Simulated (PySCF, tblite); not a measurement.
# C₃H₁₀BN: geometry, infrared bands, NMR shifts and spin-spin couplings, part 2 of 2

tblite 0.8.0 and PySCF 2.14.0. Atoms count from 0. The steps go on from the part before.

## 5. Indirect couplings: B3LYP/pcJ-1

The job: settings as JSON, then the geometry in Å.

```
{"job": {"kind": "j", "xc": "B3LYP", "basis": "pcJ-1"}, "charge": 0, "multiplicity": 1}
C      2.617020    -0.341203    -0.393096
C      1.592826     0.188773     0.252497
C      0.281384     0.542150    -0.352507
B     -0.913302    -0.434289     0.199623
N     -2.268200     0.077766    -0.604019
H      3.535962    -0.607449     0.103210
H      2.577947    -0.537258    -1.453132
H      1.665980     0.363500     1.319066
H      0.057639     1.584761    -0.098402
H      0.368627     0.481800    -1.442224
H     -0.771659    -1.573941    -0.112975
H     -1.153892    -0.284842     1.356192
H     -3.064230    -0.483679    -0.323096
H     -2.101497    -0.021551    -1.599445
H     -2.429019     1.053452    -0.379259
```

Method: B3LYP/pcJ-1 indirect spin-spin coupling, non-relativistic, gas phase.

What it wrote:

```text
coarse grid: 11608 points
cycle   1  E = -199.8280416334  dE =  2.885e-01  |g| = 5.475e-01  |ddm| = 2.822e+00
cycle   2  E = -199.8096159330  dE =  1.843e-02  |g| = 6.204e-01  |ddm| = 1.206e+00
cycle   3  E = -199.9173370573  dE = -1.077e-01  |g| = 7.747e-02  |ddm| = 6.764e-01
cycle   4  E = -199.9180487776  dE = -7.117e-04  |g| = 5.778e-02  |ddm| = 9.965e-02
cycle   5  E = -199.9188651923  dE = -8.164e-04  |g| = 9.714e-03  |ddm| = 4.459e-02
cycle   6  E = -199.9188886058  dE = -2.341e-05  |g| = 2.679e-03  |ddm| = 9.844e-03
cycle   7  E = -199.9188902219  dE = -1.616e-06  |g| = 4.243e-04  |ddm| = 1.973e-03
final grid: 109544 points
cycle   8  E = -199.9543049961  dE = -1.017e-04  |g| = 6.509e-03  |ddm| = 2.280e-02
cycle   9  E = -199.9542997103  dE =  5.286e-06  |g| = 8.034e-03  |ddm| = 1.121e-02
cycle  10  E = -199.9543149576  dE = -1.525e-05  |g| = 8.480e-04  |ddm| = 6.306e-03
cycle  11  E = -199.9543149999  dE = -4.229e-08  |g| = 7.230e-04  |ddm| = 1.074e-03
cycle  12  E = -199.9543151298  dE = -1.299e-07  |g| = 9.829e-05  |ddm| = 5.464e-04
cycle  13  E = -199.9543151320  dE = -2.171e-09  |g| = 1.954e-05  |ddm| = 7.835e-05
cycle  14  E = -199.9543151320  dE = -7.878e-11  |g| = 5.542e-06  |ddm| = 1.847e-05
converged SCF energy = -199.9543151320

Indirect spin-spin couplings (Hz)
  i      j    bonds     total        FC       PSO       DSO        SD
  0 C    1 C    1     78.943    88.488    -9.684     0.139         -
  0 C    2 C    2      0.139     0.550    -0.354    -0.056         -
  0 C    3 B    3      3.847     3.682     0.091    -0.049     0.123
  0 C    4 N    4     -0.158    -0.166    -0.029     0.017     0.019
  0 C    5 H    1    161.484   160.153     0.773     0.558         -
  0 C    6 H    1    158.656   157.327     0.730     0.599         -
  0 C    7 H    2      2.088     3.792    -1.148    -0.556         -
  0 C    8 H    3      7.325     7.466     0.289    -0.430         -
  0 C    9 H    3      7.964     8.361    -0.408     0.011         -
  0 C   10 H    4     -0.255    -0.235     0.007    -0.028         -
  0 C   11 H    4     -0.263    -0.260     0.217    -0.220         -
  1 C    2 C    1     41.421    43.066    -1.839     0.195         -
  1 C    3 B    2     -1.457    -1.387    -0.005     0.037    -0.102
  1 C    4 N    3     -3.735    -3.741     0.006     0.017    -0.018
  1 C    5 H    2     -0.453     1.369    -1.256    -0.566         -
  1 C    6 H    2     -1.258     0.700    -1.422    -0.535         -
  1 C    7 H    1    155.016   154.002     0.216     0.798         -
  1 C    8 H    2     -8.469    -8.333    -0.027    -0.109         -
  1 C    9 H    2     -5.601    -5.179    -0.288    -0.134         -
  1 C   10 H    3      1.373     1.295     0.024     0.054         -
  1 C   11 H    3      1.817     1.811    -0.036     0.042         -
  1 C   12 H    4      1.068     1.080     0.273    -0.284         -
  1 C   13 H    4     -0.198    -0.186     0.159    -0.171         -
  1 C   14 H    4     -0.172    -0.162     0.162    -0.172         -
  2 C    3 B    1     43.582    43.413    -0.691     0.224     0.636
  2 C    4 N    2     -1.473    -1.664     0.166    -0.014     0.038
  2 C    5 H    3     11.348    11.460     0.388    -0.500         -
  2 C    6 H    3      7.708     7.907    -0.163    -0.035         -
  2 C    7 H    2      6.531     6.740     0.054    -0.263         -
  2 C    8 H    1    119.899   117.466     1.612     0.821         -
  2 C    9 H    1    120.343   118.029     1.468     0.845         -
  2 C   10 H    2     -0.674    -0.615    -0.047    -0.012         -
  2 C   11 H    2     -0.652    -0.588    -0.042    -0.021         -
  2 C   12 H    3      7.344     7.399     0.388    -0.442         -
  2 C   13 H    3      1.270     1.263    -0.092     0.099         -
  2 C   14 H    3      1.266     1.267    -0.091     0.090         -
  3 B    4 N    1     -1.368    -0.707    -0.105    -0.073    -0.482
  3 B    5 H    4     -2.006    -1.984     0.290    -0.299    -0.013
  3 B    6 H    4     -2.025    -1.994     0.118    -0.136    -0.013
  3 B    7 H    3      2.459     2.450    -0.000     0.010    -0.000
  3 B    8 H    2     -8.034    -8.022     0.065    -0.162     0.084
  3 B    9 H    2     -5.263    -5.229     0.064    -0.168     0.070
  3 B   10 H    1    111.340   111.091    -0.790     0.862     0.176
  3 B   11 H    1    107.445   107.186    -0.764     0.857     0.166
  3 B   12 H    2     -2.042    -2.069     0.358    -0.407     0.075
  3 B   13 H    2     -2.662    -2.719     0.346    -0.356     0.067
  3 B   14 H    2     -2.581    -2.647     0.364    -0.369     0.071
  4 N    5 H    5     -0.254    -0.250    -0.079     0.084    -0.009
  4 N    8 H    3     -1.256    -1.275     0.017    -0.016     0.018
  4 N    9 H    3     -1.541    -1.559     0.024    -0.024     0.018
  4 N   10 H    2     -3.959    -3.952    -0.010     0.014    -0.012
  4 N   11 H    2     -3.383    -3.372    -0.011     0.014    -0.014
  4 N   12 H    1    -75.532   -73.059    -2.192    -0.183    -0.098
  4 N   13 H    1    -75.349   -72.898    -2.163    -0.196    -0.091
  4 N   14 H    1    -74.984   -72.520    -2.178    -0.196    -0.091
  5 H    6 H    2      0.999     0.707     3.852    -3.560         -
  5 H    7 H    3     11.182    11.660     0.262    -0.739         -
  5 H    8 H    4     -2.343    -2.210     1.548    -1.681         -
  5 H    9 H    4     -0.269    -0.073     1.510    -1.707         -
  6 H    7 H    3     17.276    17.829     2.833    -3.386         -
  6 H    8 H    4     -2.696    -2.528     1.157    -1.325         -
  6 H    9 H    4     -0.646    -0.637    -1.534     1.524         -
  7 H    8 H    3      5.191     5.247     0.341    -0.397         -
  7 H    9 H    3     11.606    11.757     2.743    -2.894         -
  7 H   10 H    4     -0.166    -0.126     0.542    -0.583         -
  8 H    9 H    2     -9.848   -10.132     2.362    -2.078         -
  8 H   10 H    3      9.170     9.271     1.971    -2.072         -
  8 H   11 H    3      4.425     4.455     0.137    -0.167         -
  8 H   12 H    4     -0.307    -0.215     1.667    -1.759         -
  8 H   13 H    4     -0.300    -0.210     0.413    -0.503         -
  9 H   10 H    3      4.267     4.314     0.187    -0.234         -
  9 H   11 H    3      9.306     9.413     1.943    -2.050         -
  9 H   12 H    4     -0.203    -0.110     1.653    -1.746         -
  9 H   14 H    4     -0.293    -0.205     0.288    -0.377         -
 10 H   11 H    2     -6.337    -6.342     1.286    -1.281         -
 10 H   12 H    3      1.537     1.671     0.294    -0.429         -
 10 H   13 H    3      2.151     2.258     0.214    -0.321         -
 10 H   14 H    3     11.969    12.095     2.587    -2.712         -
 11 H   12 H    3      1.587     1.722     0.311    -0.446         -
 11 H   13 H    3     11.646    11.772     2.582    -2.708         -
 11 H   14 H    3      2.155     2.261     0.250    -0.356         -
 12 H   13 H    2     -9.676    -9.817     5.286    -5.144         -
 12 H   14 H    2     -9.642    -9.786     5.295    -5.151         -
 13 H   14 H    2     -9.962   -10.124     5.138    -4.976         -
```

It took 70 s on 1 thread of Arm Neoverse N1, shared host; peak memory 0.95 GiB.

Couplings of 1 Hz or more, nine at most for each number of bonds, with means over like pairs (isotopes 11B, 13C, 1H, 15N):

```
   pair  bonds  J (Hz)  Fermi contact (Hz)  dihedral (°)
  C0–H5      1   161.5               160.2             –
  C0–H6      1   158.7               157.3             –
  C1–H7      1   155.0               154.0             –
  C2–H8      1   120.1               117.7             –
 B3–H10      1   109.4               109.1             –
  C0–C1      1    78.9                88.5             –
 N4–H12      1   -75.3               -72.8             –
  C2–B3      1    43.6                43.4             –
  C1–C2      1    41.4                43.1             –
  H8–H9      2    -9.8               -10.1             –
H12–H13      2    -9.8                -9.9             –
  C1–H8      2    -7.0                -6.8             –
  B3–H8      2    -6.6                -6.6             –
  C2–H7      2     6.5                 6.7             –
H10–H11      2    -6.3                -6.3             –
 N4–H10      2    -3.7                -3.7             –
 B3–H12      2    -2.4                -2.5             –
  C0–H7      2     2.1                 3.8             –
  H6–H7      3    17.3                17.8           179
  C2–H5      3    11.3                11.5          -178
  H5–H7      3    11.2                11.7             0
 H8–H10      3     9.2                 9.3           176
  H7–H8      3     8.4                 8.5             –
  C2–H6      3     7.7                 7.9             2
  C0–H8      3     7.6                 7.9             –
H10–H12      3     5.2                 5.3             –
 H8–H11      3     4.3                 4.4           -53
  B3–H6      4    -2.0                -2.0             –
  B3–H5      4    -2.0                -2.0             –
  H6–H8      4    -1.7                -1.6             –
  H5–H8      4    -1.3                -1.1             –
```

Where two rows join the same classes of atoms, they are the two kinds of pair (J and J′ of an AA′XX′ pattern), each a mean over its own pairs alone.

The spin-dipole term was solved for some atoms only; pairs without it lack that part.

Quadrupole couplings from the field gradients of the same density:

```
atom  isotope  eQq/h (MHz)     η
  N4      14N       -2.702  0.01
  B3      11B        2.681  0.17
```

Joined with the shifts from before (PBE0/pcSseg-1, scaled to CDCl3 for protons on carbon, raw for the others), the couplings predict the line list below for 500 MHz. H–H couplings in it are scaled by factors fitted to measured ones, so they differ from the table. Couplings to quadrupolar nuclei are left out.

1H NMR δ 6.11 (ddt, J = 15.8, 10.2, 7.7 Hz, 1H), 4.90 (dt, J = 15.8, 1.7 Hz, 1H), 4.73 (dt, J = 10.2, 1.3 Hz, 1H), 2.82 (br s, 3H), 2.18 (br, 2H), 1.34 (m, 2H).

## 6. Results

The summary covers parts 1 to 2.

| quantity | value |
| --- | --- |
| strongest single infrared mode (GFN2-xTB) | 1204 cm⁻¹, 268 km/mol |
| zero-point energy (GFN2-xTB) | 81.0 kcal/mol |
| 13C shifts against TMS (PBE0/pcSseg-1) | 150.0, 113.6, 35.9 ppm |
| 1H shifts against TMS (PBE0/pcSseg-1, means over atoms taken as alike) | 6.37, 5.09, 4.90, 2.82, 2.18, 1.31 ppm |
| 11B shifts against BF3·OEt2 (PBE0/pcSseg-1) | -18.1 ppm |
| 15N shifts against NH3 (PBE0/pcSseg-1) | 47.7 ppm |
| surface potential, least and greatest | -1.61 V and 2.58 V |
| largest coupling of the table (B3LYP/pcJ-1) | 1J(C,H) C0–H5, 161.5 Hz |

What this shows: Relaxing lowered the energy by 0.557 eV in 144 steps; the close pair that moved most is B3–N4, from 1.525 to 1.656 Å. All 39 modes are real, so the xTB geometry is a minimum. The strongest single mode, at 1204 cm⁻¹, is carried by H13, H14, H12, H8. GFN2-xTB is a fitted tight-binding method: band positions and strengths are rough. Its intensities can rank the bands wrongly. The most deshielded carbon is C1 (alkene CH), at 150.0 ppm: an sp2 carbon of a C=C bond. The most deshielded hydrogen is H7 (hydrogen on an alkene CH), at 6.37 ppm: olefinic region. At PBE0/pcSseg-1: The widest tensor belongs to C1: span 249 ppm, with a paramagnetic part of -218 ppm. In the run at B3LYP/pcJ-1, the largest coupling of the table is C0–H5, 161.5 Hz, of which the Fermi-contact term gives 160.2 Hz. Couplings across rotatable bonds belong to this one conformer; where others are populated, the observed values are averages, and the simulated multiplets take (2 J gauche + J anti)/3 across rotating chain bonds.
